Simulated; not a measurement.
# Np⁶⁶⁺ in [Ar] 3d9: an all-electron calculation

One table from this session's results is given with a row withheld; the runs are named, their logs left out.

Method: scalar-relativistic Kohn-Sham, LDA (Slater exchange, Perdew-Zunger correlation), spin-polarised, spherical densities, finite nucleus; open shells are filled with parallel spins first. Code: a radial shooting solver on a logarithmic mesh, Libxc functionals.

## The system

- element: neptunium (Z = 93)
- charge: +66
- electrons: 27
- configuration: [Ar] 3d9
- nuclear rms radius: 5.7436 fm

Outer shells as boxes (Hund's rule):

Np⁶⁶⁺
```
[Ar] core
3d [↑↓][↑↓][↑↓][↑↓][↑ ]
```

The first run:

The run's settings:

```text
Z 93
configuration [Ar] 3d9
relativity scalar-relativistic
functional lda,pz
spin polarised
nucleus finite rms 5.7436 fm
c 137.035999084
```

Launch:

```sh
$ python run_ks.py task.json out
```

The same process makes all the runs of this session.

One table of the session follows, with a row left open; its other results are not shown here.

It belongs to the step «Radial structure». From the orbitals of this run (lengths in bohr):

| level | <r> | outermost maximum (interpolated) | 90 % within | nodes |
| --- | --- | --- | --- | --- |
| 1s up | 0.01344 | 0.00798 | 0.0249 | 0 |
| 1s down | 0.01344 | 0.00798 | 0.0249 | 0 |
| 2s up | 0.05628 | 0.0475 | 0.0879 | 1 |
| 2s down | 0.05627 | 0.0475 | 0.0879 | 1 |
| 2p up | 0.05250 | 0.0406 | 0.0859 | 0 |
| 2p down | 0.05249 | 0.0406 | 0.0858 | 0 |
| 3s up | 0.1422 | 0.133 | 0.208 | 2 |
| 3s down | 0.1422 | 0.133 | 0.208 | 2 |
| 3p up | 0.1452 | 0.135 | 0.216 | 1 |
| 3p down | 0.1453 | 0.135 | 0.216 | 1 |
| 3d up | 0.1310 | 0.110 | 0.201 | 0 |
| 3d down | ? | ? | ? | ? |

Q: Estimate the row for 3d down from the others.

**Answer.** <r>: 0.1311; outermost maximum (interpolated): 0.110; 90 % within: 0.201; nodes: 0. In the column «<r>» it lies between 3d up (0.1310) and 3s up (0.1422).

Limits of these values: Open shells are spherical and high-spin; term and fine-structure splittings are not resolved.

The run behind this needed 0.17 s on one thread (processor not recorded).
